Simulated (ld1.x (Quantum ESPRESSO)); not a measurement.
# A TM potential for rhenium, from input to tests, part 2 of 2

Do these settings give a usable potential? It is generated, then checked for transferability, scattering, ghosts and hardness.

ld1.x (Quantum ESPRESSO) 7.5; revPBE, fully relativistic. The steps go on from the part before.

### Step 3. Testing the new file in other configurations

The input, Re.test.in:

```
 &input
   title='Re', zed=75., rel=2, dft='REVPBE', iswitch=2,
   config='[Xe] 4f14 5d5 6s2 6p0', rel_dist='average'
 /
 &test
   file_pseudo='Re.UPF', nconf=8,
   configts(1)='5d5 6s2 6p0',
   configts(2)='5d5 6s1 6p0',
   configts(3)='5d5 6s0 6p0',
   configts(4)='5d4 6s0 6p0',
   configts(5)='5d6 6s1 6p0',
   configts(6)='5d6 6s0 6p0',
   configts(7)='5d5 6s1.5 6p0',
   configts(8)='5d5 6s0 6p1'
 /
```

The run is started by

```sh
ld1.x < Re.test.in > Re.test.out
```

Re.test.out, the pseudopotential blocks, each with the warnings that came before it:

```text
     ---------------------- Testing the pseudopotential ----------------------

     Re
     dirac relativistic calculation

     atomic number is 75.00   valence charge is  7.00
     dft =REVPBE   lsd =0 sic =0 latt =0  beta=0.20 tr2=1.0E-14
     mesh =1275 r(mesh) = 100.23444 xmin = -7.00 dx = 0.01250

     n l  j  nl             e AE (Ry)       e PS (Ry)    De AE-PS (Ry)
     3 2 1.5 5D   1( 2.00)       -0.43061       -0.39064       -0.03997  !
     3 2 2.5 5D   1( 3.00)       -0.36576       -0.39064        0.02487  !
     1 0 0.5 6S   1( 2.00)       -0.43255       -0.43256        0.00000
     2 1 0.5 6P   1( 0.00)       -0.12206       -0.12206       -0.00000
     2 1 1.5 6P   1( 0.00)       -0.08539       -0.08539        0.00000

     eps = 9.5E-15  iter = 20

     Etot =  -33436.280444 Ry,  -16718.140222 Ha, -454923.770889 eV
     Etotps =   -54.832923 Ry,     -27.416461 Ha,    -746.039917 eV

     Ekin =      18.123748 Ry,       9.061874 Ha,     246.586149 eV
     Encl =     -53.928176 Ry,     -26.964088 Ha,    -733.730218 eV
     Ehrt =      19.812493 Ry,       9.906246 Ha,     269.562697 eV
     Ecxc =     -39.827420 Ry,     -19.913710 Ha,    -541.879656 eV
     (Ecc =     -32.958355 Ry,     -16.479178 Ha,    -448.421266 eV)
     Epseu=       0.986433 Ry,       0.493217 Ha,      13.421111 eV

     ---------------------- End of pseudopotential test ----------------------

     Warning: n=2, l=1 expected 0 nodes, found 1
     ---------------------- Testing the pseudopotential ----------------------

     Re
     [...]
     n l  j  nl             e AE (Ry)       e PS (Ry)    De AE-PS (Ry)
     3 2 1.5 5D   1( 2.00)       -0.98752       -0.94411       -0.04342  !
     3 2 2.5 5D   1( 3.00)       -0.91922       -0.94411        0.02489  !
     1 0 0.5 6S   1( 1.00)       -0.92447       -0.92628        0.00181
     2 1 0.5 6P   1( 0.00)       -0.55217       -0.55217        0.00000
     2 1 1.5 6P   1( 0.00)       -0.49007       -0.54568        0.05560  !

     eps = 5.1E-16  iter = 12

     Etot =  -33435.606301 Ry,  -16717.803151 Ha, -454914.598713 eV
     Etotps =   -54.157962 Ry,     -27.078981 Ha,    -736.856611 eV
     dEtot_ae =       0.674143 Ry
     dEtot_ps =       0.674961 Ry,   Delta E=      -0.000818 Ry

     [...]
     ---------------------- End of pseudopotential test ----------------------

     ---------------------- Testing the pseudopotential ----------------------

     Re
     [...]
     n l  j  nl             e AE (Ry)       e PS (Ry)    De AE-PS (Ry)
     3 2 1.5 5D   1( 2.00)       -1.61023       -1.56392       -0.04632  !
     3 2 2.5 5D   1( 3.00)       -1.53781       -1.56392        0.02611  !
     1 0 0.5 6S   1( 0.00)       -1.46289       -1.46799        0.00510  !
     2 1 0.5 6P   1( 0.00)       -1.03863       -1.03863        0.00000
     2 1 1.5 6P   1( 0.00)       -0.95455       -0.95455        0.00000

     eps = 1.2E-15  iter =  9

     Etot =  -33434.416317 Ry,  -16717.208159 Ha, -454898.408159 eV
     Etotps =   -52.964670 Ry,     -26.482335 Ha,    -720.621048 eV
     dEtot_ae =       1.864126 Ry
     dEtot_ps =       1.868252 Ry,   Delta E=      -0.004126 Ry

     [...]
     ---------------------- End of pseudopotential test ----------------------

     ---------------------- Testing the pseudopotential ----------------------

     Re
     [...]
     n l  j  nl             e AE (Ry)       e PS (Ry)    De AE-PS (Ry)
     3 2 1.5 5D   1( 1.60)       -2.47013       -2.43315       -0.03698  !
     3 2 2.5 5D   1( 2.40)       -2.38836       -2.43315        0.04478  !
     1 0 0.5 6S   1( 0.00)       -2.14746       -2.15552        0.00806  !
     2 1 0.5 6P   1( 0.00)       -1.65335       -1.65335        0.00000
     2 1 1.5 6P   1( 0.00)       -1.53929       -1.53929        0.00000

     eps = 5.1E-15  iter =  7

     Etot =  -33432.430108 Ry,  -16716.215054 Ha, -454871.384403 eV
     Etotps =   -50.975008 Ry,     -25.487504 Ha,    -693.550312 eV
     dEtot_ae =       3.850336 Ry
     dEtot_ps =       3.857915 Ry,   Delta E=      -0.007579 Ry

     [...]
     ---------------------- End of pseudopotential test ----------------------

     ---------------------- Testing the pseudopotential ----------------------

     Re
     [...]
     n l  j  nl             e AE (Ry)       e PS (Ry)    De AE-PS (Ry)
     3 2 1.5 5D   1( 2.40)       -0.32737       -0.28736       -0.04001  !
     3 2 2.5 5D   1( 3.60)       -0.26757       -0.28736        0.01979  !
     1 0 0.5 6S   1( 1.00)       -0.38411       -0.38740        0.00329
     2 1 0.5 6P   1( 0.00)       -0.09841       -0.09841        0.00000
     2 1 1.5 6P   1( 0.00)       -0.06872       -0.07048        0.00177

     eps = 9.0E-15  iter = 12

     Etot =  -33436.212810 Ry,  -16718.106405 Ha, -454922.850686 eV
     Etotps =   -54.760673 Ry,     -27.380336 Ha,    -745.056910 eV
     dEtot_ae =       0.067634 Ry
     dEtot_ps =       0.072250 Ry,   Delta E=      -0.004616 Ry

     [...]
     ---------------------- End of pseudopotential test ----------------------

     ---------------------- Testing the pseudopotential ----------------------

     Re
     [...]
     n l  j  nl             e AE (Ry)       e PS (Ry)    De AE-PS (Ry)
     3 2 1.5 5D   1( 2.40)       -0.85581       -0.81196       -0.04385  !
     3 2 2.5 5D   1( 3.60)       -0.79236       -0.81196        0.01960  !
     1 0 0.5 6S   1( 0.00)       -0.85396       -0.85998        0.00602  !
     2 1 0.5 6P   1( 0.00)       -0.50508       -0.50508        0.00000
     2 1 1.5 6P   1( 0.00)       -0.45069       -0.45618        0.00549  !

     eps = 9.0E-15  iter =  9

     Etot =  -33435.598618 Ry,  -16717.799309 Ha, -454914.494177 eV
     Etotps =   -54.141836 Ry,     -27.070918 Ha,    -736.637200 eV
     dEtot_ae =       0.681826 Ry
     dEtot_ps =       0.691087 Ry,   Delta E=      -0.009261 Ry

     [...]
     ---------------------- End of pseudopotential test ----------------------

     ---------------------- Testing the pseudopotential ----------------------

     Re
     [...]
     n l  j  nl             e AE (Ry)       e PS (Ry)    De AE-PS (Ry)
     3 2 1.5 5D   1( 2.00)       -0.69979       -0.65813       -0.04166  !
     3 2 2.5 5D   1( 3.00)       -0.63331       -0.65813        0.02483  !
     1 0 0.5 6S   1( 1.50)       -0.67196       -0.67274        0.00078
     2 1 0.5 6P   1( 0.00)       -0.32867       -0.32867        0.00000
     2 1 1.5 6P   1( 0.00)       -0.27843       -0.27890        0.00047

     eps = 1.3E-16  iter =  9

     Etot =  -33436.004919 Ry,  -16718.002459 Ha, -454920.022182 eV
     Etotps =   -54.557210 Ry,     -27.278605 Ha,    -742.288652 eV
     dEtot_ae =       0.275525 Ry
     dEtot_ps =       0.275713 Ry,   Delta E=      -0.000188 Ry

     [...]
     ---------------------- End of pseudopotential test ----------------------

     BEWARE! Errors in PS-KS equations
     Warning: n=1, l=0 expected 0 nodes, found 1
     ---------------------- Testing the pseudopotential ----------------------

     Re
     [...]
     n l  j  nl             e AE (Ry)       e PS (Ry)    De AE-PS (Ry)
     3 2 1.5 5D   1( 2.00)       -1.08559       -1.56391        0.47833  !
     3 2 2.5 5D   1( 3.00)       -1.01550       -1.56391        0.54841  !
     1 0 0.5 6S   1( 0.00)       -0.99257       -1.29033        0.29777  !
     2 1 0.5 6P   1( 0.33)       -0.60871       -0.60871        0.00000
     2 1 1.5 6P   1( 0.67)       -0.54226       -0.65875        0.11650  !

     eps = 3.8E-15  iter = 21

     Etot =  -33435.185015 Ry,  -16717.592507 Ha, -454908.866819 eV
     Etotps =   -53.606741 Ry,     -26.803370 Ha,    -729.356861 eV
     dEtot_ae =       1.095429 Ry
     dEtot_ps =       1.226182 Ry,   Delta E=      -0.130753 Ry

     [...]
     ---------------------- End of pseudopotential test ----------------------
```

1 test gave no usable energy difference (5d5 6s0 6p1).

Energies count from the reference configuration 5d5 6s2 6p0; the error is all-electron less pseudo. A star marks tests that logged a warning.

```csv
valence configuration,charge,ΔE all-electron (eV),error AE − PS (meV)
5d5 6s1 6p0 *,+1,9.172,-11
5d5 6s0 6p0,+2,25.363,-56
5d4 6s0 6p0,+3,52.386,-103
5d6 6s1 6p0,0,0.920,-63
5d6 6s0 6p0,+1,9.277,-126
5d5 6s1.5 6p0,+0.5,3.749,-2.6
```

### Step 4. Does it scatter like the atom?

Taken from the files of the generation run. The phase is arctan(r·u′/u) with u = r·R, unwrapped, with energies in Ry. A pole is an energy at which the radial function vanishes at the test radius. The pseudo phase is shifted by a multiple of π to meet the all-electron one at the reference energy. Levels narrower than the energy grid can be missing from the poles. Where the grid stepped over a known ghost or core level, its pole and its step of π were put in at the level's energy. The last column is the largest difference on the grid between −1 and +1 Ry.

```tsv
channel	radius (bohr)	reference (Ry)	poles AE	poles PS	window around the reference with phases within 0.05 rad (Ry)	largest difference near zero (rad)
s	4.06	-0.43	-0.11, 3.05	-0.11, 2.79	below 1.0	0.025
p1/2	4.06	-0.12	0.50, 3.81	-0.14, 0.53, 3.80	-0.1 to 1.5	3.139
p3/2	4.06	-0.09	0.69, 4.17	-0.78, 0.70, 3.87	-0.7 to 2.0	3.056
d3/2	4.06	-0.43	-0.38, 1.95	-0.33, 1.98	not even at the reference energy	0.115
d5/2	4.06	-0.37	-0.30, 2.02	-0.33, 1.98	not even at the reference energy	0.088
```

Phases (rad) along the scan:

```csv
E (Ry),p1/2 AE,p1/2 PS,p3/2 AE,p3/2 PS
-2.00,1.383,4.524,1.384,4.525
-1.52,1.348,4.489,1.350,4.490
-1.04,1.283,4.423,1.288,4.425
-0.56,1.086,4.222,1.122,1.129
-0.08,-0.751,-0.748,-0.221,-0.221
0.40,-1.530,-1.519,-1.442,-1.440
0.88,-1.690,-1.675,-1.625,-1.623
1.36,-1.865,-1.828,-1.751,-1.750
1.84,-2.643,-2.370,-2.015,-2.031
2.32,-4.316,-4.229,-3.700,-3.884
2.80,-4.567,-4.552,-4.465,-4.508
3.28,-4.655,-4.651,-4.609,-4.636
3.76,-4.707,-4.708,-4.674,-4.701
4.24,-4.750,-4.755,-4.718,-4.751
4.72,-4.795,-4.811,-4.758,-4.809
```

### Step 5. Plane-wave convergence, by spherical Bessel functions

This step uses the generator's waves and projectors in a separate script. Basis: spherical Bessel functions vanishing at 20 bohr, q² up to the cutoff; potential fixed at the reference.

All-electron valence levels (Ry): 6s -0.4325, 6p1/2 -0.1221, 6p3/2 -0.0854, 5d3/2 -0.4306, 5d5/2 -0.3658. The lowest levels of each channel (Ry) by cutoff; the last column sums, over occupied levels, occupation times the distance from the level at 400 Ry. A positive value at high cutoff is not a bound level.

```csv
cutoff (Ry),s #1,s #2,p1/2 #1,p1/2 #2,p3/2 #1,p3/2 #2,d3/2 #1,d5/2 #1,f #1,Σ f·Δε (mRy)
8,-1.7724,-0.4267,-0.1220,0.0426,-0.0854,0.0502,-0.0644,-0.0644,0.1083,1642.9
12,-3.0428,-0.4304,-0.1220,0.0425,-0.0854,-0.0520,-0.2086,-0.2086,0.1083,914.2
15,-3.3838,-0.4317,-0.1221,0.0422,-0.4522,-0.0854,-0.2719,-0.2719,0.1083,595.4
21,-3.6867,-0.4324,-0.1221,-0.0429,-0.6937,-0.0854,-0.3641,-0.3641,0.1083,133.0
25,-3.7077,-0.4324,-0.1221,-0.1120,-0.7566,-0.0854,-0.3787,-0.3787,0.1083,60.0
35,-3.7142,-0.4325,-0.1406,-0.1221,-0.7806,-0.0854,-0.3902,-0.3902,0.1083,2.1
40,-3.7143,-0.4325,-0.1411,-0.1221,-0.7808,-0.0854,-0.3906,-0.3906,0.1083,0.4
50,-3.7148,-0.4325,-0.1412,-0.1221,-0.7809,-0.0854,-0.3906,-0.3906,0.1083,0.3
400,-3.7151,-0.4326,-0.1415,-0.1221,-0.7813,-0.0854,-0.3906,-0.3906,0.1083,0.0
```

The sum stays within 10 mRy from 35 Ry and within 1 mRy from 40 Ry. The sum leaves out empty levels, which can need more. Ghost test: ghost states, bound below the all-electron valence or empty levels of the same l: s at -50.5 eV, p3/2 at -10.6 eV, p1/2 at -1.93 eV.

### Step 6. What came out

This closing draws on all 2 parts.

| quantity | value |
| --- | --- |
| cutoffs for 10 and 1 mRy, occupied levels | 35 Ry and 40 Ry |
| bound ghosts | s at -50.55 eV, p3/2 at -10.63 eV, p1/2 at -1.93 eV |
| largest miss of a reference level | 544 meV (5d) |
| largest test error (AE − PS) | -126 meV, for 5d6 6s0 6p0 (1 test unsolved) |
| largest phase difference near zero energy, channels read | 3.139 rad |

In words: It has a bound ghost (s, p3/2, p1/2), a state that the atom doesn't have, and that rules the file out. Already in the reference configuration the 5d level is off by 544 meV: its channel is the local one, which carries no spin-orbit splitting. The worst unpolarised test, 5d6 6s0 6p0, is off by 126 meV on 9.3 eV; by total energies transferability rates as poor. Of the tests 1 gave no usable energy difference, which is a warning in itself. It counts as soft on the atom at that tolerance, with 35 Ry needed at the looser tolerance. The slowest occupied level is 5d: taken alone it needs 35 Ry to come within 1 mRy, against 15 Ry for 6s. Of the channels read, p1/2 scatters worst near zero energy, by up to 3.14 rad. A step near π is an extra or missing state, not a misfit of shape. The pseudo curves have poles with no partner nearby in the atom's: p1/2 at -0.14 Ry, p3/2 at -0.78 Ry.

The run behind this needed 2.4 s of wall time on one thread (processor not recorded).
